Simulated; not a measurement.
# Nb: one candidate structure, part 4 of 4

Aim: relax Nb from this start, alpha-boron type (R-3m, No. 166), and see where it ends.

DFT r2SCAN, scalar-relativistic, plane waves, PAW. Earlier steps stand in the parts before.

## (5) Relaxing cell and atoms

File input.yaml:

```yaml
crystal:
  lattice:
    - [2.7838738958, 1.6072703431, 9.6067110046]
    - [-2.7838738958, 1.6072703431, 9.6067110046]
    - [0.0, -3.2145406863, 9.6067110046]
  atoms:
    - { symbol: Nb, position: [0.0478312933, 0.5448276882, 0.0478312933] }
    - { symbol: Nb, position: [0.0478312933, 0.0478312933, 0.5448276882] }
    - { symbol: Nb, position: [0.5448276882, 0.0478312933, 0.0478312933] }
    - { symbol: Nb, position: [0.9521687067, 0.4551723118, 0.9521687067] }
    - { symbol: Nb, position: [0.4551723118, 0.9521687067, 0.9521687067] }
    - { symbol: Nb, position: [0.9521687067, 0.9521687067, 0.4551723118] }
    - { symbol: Nb, position: [0.2089325578, 0.703818624, 0.2089325578] }
    - { symbol: Nb, position: [0.2089325578, 0.2089325578, 0.703818624] }
    - { symbol: Nb, position: [0.703818624, 0.2089325578, 0.2089325578] }
    - { symbol: Nb, position: [0.7910674422, 0.296181376, 0.7910674422] }
    - { symbol: Nb, position: [0.296181376, 0.7910674422, 0.7910674422] }
    - { symbol: Nb, position: [0.7910674422, 0.7910674422, 0.296181376] }
basis:
  ecutwfc: 500
kpoints:
  mp_grid: { grid: [9, 9, 9] }
hamiltonian:
  xc: r2scan
scf:
  occupations: { method: gaussian, width: 0.1 }
output:
  forces: true
  stress: true
  eigenvalues: true
relax:
  adjacent_minimum: "off"
  f_tol: 0.01
  max_steps: 80
  cell: { stress_tol: 0.05 }
```

The log of the run:

```text
Warning: RAYON_NUM_THREADS=4 ignored (pool sized by the plan → 4); use --threads N
basis.fft_grid_basis auto: the FFT boxes are laid along the combinations [[1, 0, -1], [0, 1, -1], [0, 0, 1]] of the cell's own vectors, 5.568, 5.568 and 10.130 Å long. The dense box has 45×45×75 points. Along the cell's own vectors, as sized, it would have 75×75×75, 2.78 times as many. Of the 12 symmetry operations that the crystal satisfies within crystal.symmetry.tolerance (time reversal apart; of a slab, those that keep its plane) the dense box along the cell's own vectors carries 12, and the one as laid loses 8 of those. basis.fft_grid_basis: typed keeps the cell's own vectors: state it where this run's energies or levels are differenced outside the engine with another run's, or held beside a run that keeps those vectors.
Engine: dft, x86_64-unknown-linux-gnu
Pseudopotentials: kind: paw
Pseudopotential: Nb, paw, valence charge 13, recommended cutoff 500 eV (meta_gga), Nb.paw
Functional definition: r2SCAN
  parameter k0 = 0.174
  parameter k1 = 0.065
  parameter a1 = 4.9479
  exchange = r2scan_x(k0 = k0, k1 = k1, a1 = a1)
  correlation = r2scan_c
Crystal: 12 atoms, lattice volume = 257.908 Å³
Basis set: ecut = 500 eV, 6521 PW (Γ), FFT grids on a1−a3, a2−a3, a3, exchange–correlation on 180×180×300 points (64 copies of the dense FFT grid, shifted against one another)
Bands: 94, of which v1, the nominal top of the filled ones, is band 78 counted from 1 (77 counted from 0)
Symmetry: 12 space group operations
Space group: R-3m (ITA 166), of the structure as read, at distance tolerance 6.4e-5 Å
k-points: 85 of 729
Non-local potential: Nb, projectors of the file, l = 0: 3, l = 1: 2, l = 2: 2, l = 3: 1
PAW form: soft (Blöchl's): semilocal exchange-correlation on the pseudo side does not see the compensation charge
PAW frozen core: Nb, regenerated for the run's functional (the file was generated under x = pbe(κ = 0.804, μ = 0.2195149727645171), c = pbe(β = 0.06672455060314922))
PAW one-centre angular grid: Nb, 590 points (default); XC on 160 Gauss nodes
Initial density: superposition of atomic densities (neutral atoms: chi_scale 0, normalization atom), corrected by the library's trained network
Initial wavefunctions: pseudopotential atomic-orbital guess
Functional: x = r2scan, c = r2scan; τ floored in thin density (d = 2e-4 eV/Å³)
SCF iter   1: F=—  HF=-54751.180485 eV  |F-HF|=—  |Δ(HF+E_count)|=         —  Δρ=9.92e-3  dr2=3.92e-1  dr2_τ=1.30e-1  ethr=1.77e-3  ⟨swp⟩=6.7  Hψ=29352  notcnv=0
preconditioner: auto → Kerker (q_TF=auto, 2.509 Å⁻¹)  [metal: Δε(μ)=0.001 eV  Ē_g=3.260 eV  σ=0.100 eV  W_gap=0.00  n_scr=60 (ndim 8)  ℏωp=17.9 eV  f_vac=0.008  D(μ)=11.82/eV (n_scr^D=110)]
SCF iter   2: F=—  HF=-54751.212185 eV  |F-HF|=—  |Δ(HF+E_count)|=   3.17e-2  Δρ=5.53e-3  dr2=5.94e-2  dr2_τ=7.21e-3  ethr=2.51e-4  ⟨swp⟩=1.7  Hψ=10742  notcnv=0  defer=59
SCF iter   3: F=—  HF=-54751.216804 eV  |F-HF|=—  |Δ(HF+E_count)|=   4.62e-3  Δρ=2.66e-3  dr2=1.39e-2  dr2_τ=1.04e-3  ethr=3.81e-5  ⟨swp⟩=2.4  Hψ=12645  notcnv=0  defer=59
SCF iter   4: F=—  HF=-54751.221548 eV  |F-HF|=—  |Δ(HF+E_count)|=   4.74e-3  Δρ=6.04e-4  dr2=1.65e-3  dr2_τ=5.14e-5  ethr=8.90e-6  ⟨swp⟩=3.0  Hψ=14774  notcnv=0  defer=59
SCF iter   5: F=—  HF=-54751.222188 eV  |F-HF|=—  |Δ(HF+E_count)|=   6.41e-4  Δρ=1.56e-4  dr2=1.17e-4  dr2_τ=2.16e-6  ethr=1.05e-6  ⟨swp⟩=2.0  Hψ=9945  notcnv=0  defer=59
SCF iter   6: F=—  HF=-54751.222292 eV  |F-HF|=—  |Δ(HF+E_count)|=   1.04e-4  Δρ=5.64e-5  dr2=1.85e-5  dr2_τ=5.54e-7  ethr=7.51e-8  ⟨swp⟩=2.0  Hψ=9967  notcnv=0  defer=59
SCF iter   7: F=—  HF=-54751.222679 eV  |F-HF|=—  |Δ(HF+E_count)|=   3.87e-4  Δρ=1.54e-5  dr2=1.60e-6  dr2_τ=8.90e-8  ethr=1.19e-8  ⟨swp⟩=2.0  Hψ=10062  notcnv=0  defer=133
SCF iter   8: F=-54751.222680 eV  HF=-54751.222680 eV  |F-HF|=6.18e-8  |Δ(HF+E_count)|=   6.80e-7  Δρ=4.64e-6  dr2=7.85e-8  dr2_τ=1.74e-9  ethr=6.41e-11  ⟨swp⟩=11.0  Hψ=34485  notcnv=0
SCF 1 converged in 8 iterations: F = -54751.222680 eV  dr2 = 7.85e-8
relax step   1: F+E_penalty+E_count = -54751.22267968 eV  Δ(F+E_penalty+E_count) = +0.000e0 eV  max|allowed force component| = 1.937e-2 eV/Å  Δτ_max = 0.0000 Å  P = +0.097 GPa  Ω = 257.908 Å³  (8 SCF iters, dr2 threshold 1.00e-7 eV, accepted)
[... 15 lines left out ...]
relax step   2: F+E_penalty+E_count = -54751.22200250 eV  Δ(F+E_penalty+E_count) = +6.772e-4 eV  max|allowed force component| = 2.887e-2 eV/Å  Δτ_max = 0.0062 Å  P = -0.204 GPa  Ω = 258.605 Å³  energy of the carried Pulay correction = -3.066e-4 eV  (8 SCF iters, dr2 threshold 4.13e-8 eV, rejected (line search))
[... 14 lines left out ...]
relax step   3: F+E_penalty+E_count = -54751.22289992 eV  Δ(F+E_penalty+E_count) = -2.202e-4 eV  max|allowed force component| = 2.265e-3 eV/Å  Δτ_max = 0.0027 Å  P = +0.001 GPa  Ω = 258.141 Å³  energy of the carried Pulay correction = -1.029e-4 eV  (9 SCF iters, accepted)
[... 9 lines left out ...]
relax step   4: F+E_penalty+E_count = -54751.22299584 eV  Δ(F+E_penalty+E_count) = -9.592e-5 eV  max|allowed force component| = 2.266e-3 eV/Å  Δτ_max = 0.0000 Å  P = +0.001 GPa  Ω = 258.141 Å³  stress off target by 6.50e-3 GPa  SCF on the basis re-selected at this cell (its energy is not comparable with the rows above)  (4 SCF iters)
basis re-selected at this cell: Δ(F+E_penalty+E_count) = -9.592e-5 eV, ΔP = +0.000 GPa vs the last step (what re-selecting the basis moved, of the pressure what is left beyond the Pulay correction that the steps carried, after the strain that the cell walked since its last selection, with what the two solves' SCF thresholds leave and, on support functions, any second-order correction that the steps lacked; it is no measure of the basis error at this ecutwfc). This SCF's stress stands 6.50e-3 GPa from its target on what of the cell is left free (relax.cell.stress_tol is 5.00e-2 GPa) and its largest allowed force component is 2.27e-3 eV/Å (relax.f_tol is 1.00e-2 eV/Å): within both
SCF converged after 4 iterations
Free energy (F): -54751.222996 eV
Harris-Foulkes:  -54751.222996 eV  (|F-HF|=1.46e-11)
Internal energy: -54751.163598 eV  (E = F + TS)
E sigma→0 (E₀):  -54751.193297 eV
Entropy (-TS):   -0.059398 eV (-4.950 meV/atom)
Fermi energy:    14.415872 eV
--- Per-component energies (eV) ---
  E_band       = -1492.135121
  E_kinetic    = 4727.413506
  E_local      = -11218.235222  (includes V_loc(G=0)·N_el)
  E_nonlocal   = 1452.034421
  E_hartree    = 3751.662092
  E_xc         = -2026.754512
  E_vxc        = -2829.324718  (∫ρ·V_xc dr)
  E_paw        = -37088.250952  (= ΣΔE_a)
  E_vpaw       = -1307.093710  (= ΣTr[D̂ρ^β])
  E_aug_tail   = 0.000050  (compensation charges beyond the density's cutoff)
  E_vtau       = 179.746510  (kinetic-family band-sum trace: ∫τ·v_τ [+ j·A + Jᵃ·Aᵃ] dr)
  E_ewald      = -14346.723813
  E_core_change = -2.309168  (= ΣΔE_core)
  E_smearing   = -0.059398  (= −TS)
  E_closure    = -0.000000  (closes the sum)
  Σ components = -54751.222996   (vs F -54751.222996, Δ=0.00e0)
--- Forces (eV/Å), atoms counted from 1 ---
  atom   1  Nb     0.00196251    -0.00113306    -0.00065779
  atom   2  Nb     0.00000000     0.00226611    -0.00065779
  atom   3  Nb    -0.00196251    -0.00113306    -0.00065779
  atom   4  Nb    -0.00196251     0.00113306     0.00065779
  atom   5  Nb     0.00196251     0.00113306     0.00065779
  atom   6  Nb     0.00000000    -0.00226611     0.00065779
  atom   7  Nb    -0.00061815     0.00035689    -0.00121306
  atom   8  Nb     0.00000000    -0.00071378    -0.00121306
  atom   9  Nb     0.00061815     0.00035689    -0.00121306
  atom  10  Nb     0.00061815    -0.00035689     0.00121306
  atom  11  Nb    -0.00061815    -0.00035689     0.00121306
  atom  12  Nb     0.00000000     0.00071378     0.00121306
  max |Σ_I F_I| component: 1.52e-18 eV/Å
--- Stress (GPa, compression-positive) ---
        0.004420       0.000000      -0.000000
        0.000000       0.004420       0.000000
       -0.000000       0.000000      -0.006503
  P = ⅓ Tr σ = 0.0008 GPa (0.008 kbar)
--- Band table (eV; the first three rows and the last of 85) ---
  k-point 0: bands = ["-42.0793", "-41.9666", "-41.9124", "-41.8090", "-41.8090", "-41.7917", "-41.7277", "-41.7277", "-41.6563", "-41.6563", "-41.6231", "-41.6231", "-18.3192", "-18.3117", "-18.1466", "-18.0394", "-18.0208", "-17.8938", "-17.8938", "-17.8252", "-17.8252", "-17.6399", "-17.6399", "-17.6097", "-17.6097", "-17.3522", "-17.3522", "-17.3075", "-17.2960", "-17.2006", "-17.2006", "-16.9802", "-16.8614", "-16.7944", "-16.7944", "-16.7409", "-16.6614", "-16.6614", "-16.6078", "-16.6058", "-16.6058", "-16.5783", "-16.5269", "-16.5269", "-16.5056", "-16.5056", "-16.4831", "-16.4831", "8.6880", "9.8283", "10.0245", "10.5174", "10.6477", "10.7082", "11.2130", "11.6103", "11.6103", "11.6356", "11.6356", "11.7084", "11.7084", "11.8372", "12.0056", "12.0801", "12.4389", "12.4389", "12.8503", "12.8503", "12.8674", "12.8674", "12.9535", "13.5179", "13.5697", "13.6572", "13.6572", "13.8714", "13.8714", "14.6741", "14.6741", "14.8268", "15.9112", "15.9112", "16.6292", "16.6292", "16.6672", "16.7278", "17.0812", "17.0812", "17.2913", "17.2913", "17.3157", "17.3157", "17.3991", "17.6418"]
[... 3 lines left out ...]
--- Relaxed structure (3 steps of the walk, 2 accepted, 1 SCFs on fresh bases) ---
  F+E_penalty+E_count = -54751.22299584 eV   max|allowed force component| = 2.266e-3 eV/Å   (the final SCF, on the basis selected at the relaxed cell)
  cell:  # Å, volume = 258.1414 Å³
    - [2.784993138467977, 1.607916538169078, 9.607685217777]
    - [-2.784993138467977, 1.607916538169078, 9.607685217777]
    - [1.4190466828053976e-33, -3.215833076388162, 9.607685217768633]
  atoms:
    - { symbol: Nb, position: [0.04780816304317842, 0.5447419532859724, 0.04780816304317842] }
    - { symbol: Nb, position: [0.04780816304317834, 0.04780816304317834, 0.5447419532859723] }
    - { symbol: Nb, position: [0.5447419532859724, 0.04780816304317842, 0.04780816304317842] }
    - { symbol: Nb, position: [0.9521918369568216, 0.45525804671402775, 0.9521918369568217] }
    - { symbol: Nb, position: [0.45525804671402775, 0.9521918369568216, 0.9521918369568217] }
    - { symbol: Nb, position: [0.9521918369568216, 0.9521918369568216, 0.4552580467140278] }
    - { symbol: Nb, position: [0.2088906063681587, 0.7041528533884213, 0.20889060636815882] }
    - { symbol: Nb, position: [0.20889060636815868, 0.20889060636815868, 0.7041528533884214] }
    - { symbol: Nb, position: [0.7041528533884213, 0.2088906063681587, 0.20889060636815882] }
    - { symbol: Nb, position: [0.7911093936318414, 0.29584714661157885, 0.7911093936318415] }
    - { symbol: Nb, position: [0.29584714661157885, 0.7911093936318414, 0.7911093936318415] }
    - { symbol: Nb, position: [0.7911093936318414, 0.7911093936318414, 0.2958471466115789] }
```

Wall time 2.3 min (4 threads of an x86-64 CPU, shared host); peak memory 2.8 GiB.

The steps of the relaxation:

```csv
step,energy from step 1 (eV/cell),largest force component (eV/Å),pressure (GPa),volume (Å³)
1,0.0000,0.0194,0.10,257.91
2,0.0007,0.0289,-0.20,258.60
3,-0.0002,0.0023,0.00,258.14
4,-0.0003,0.0023,0.00,258.14
```

Step 1 is the start. Step 4 repeats the geometry before it on a plane-wave basis chosen anew for that cell, so its energy need not be comparable with the rows above.

Lengths and angles in the start's conventional setting:

|  | before | after | change |
| --- | --- | --- | --- |
| a (Å) | 5.568 | 5.570 | 0.0 % |
| b (Å) | 5.568 | 5.570 | 0.0 % |
| c (Å) | 28.820 | 28.823 | 0.0 % |
| volume (Å³/atom) | 21.49 | 21.51 | +0.1 % |
| shortest distance (Å) | 2.699 | 2.697 | -0.1 % |
| space group (0.01 Å) | R-3m | R-3m | same |

Forces and stress were held to the start's 12 operations: a distortion of lower symmetry was not tested.

## (6) Results

This closing draws on all 4 parts. Changes of volume or cell count from the first structure of part 1.

| quantity | value |
| --- | --- |
| cell (conventional) | a = 5.570 Å, b = 5.570 Å, c = 28.823 Å, α = 90.00°, β = 90.00°, γ = 120.00° |
| space group | R-3m (No. 166) |
| volume | 21.51 Å³/atom |
| gap on the mesh | none (metal) |

What this shows: The space group stayed R-3m, and from the first guess the volume went from 19.43 to 21.51 Å³/atom.
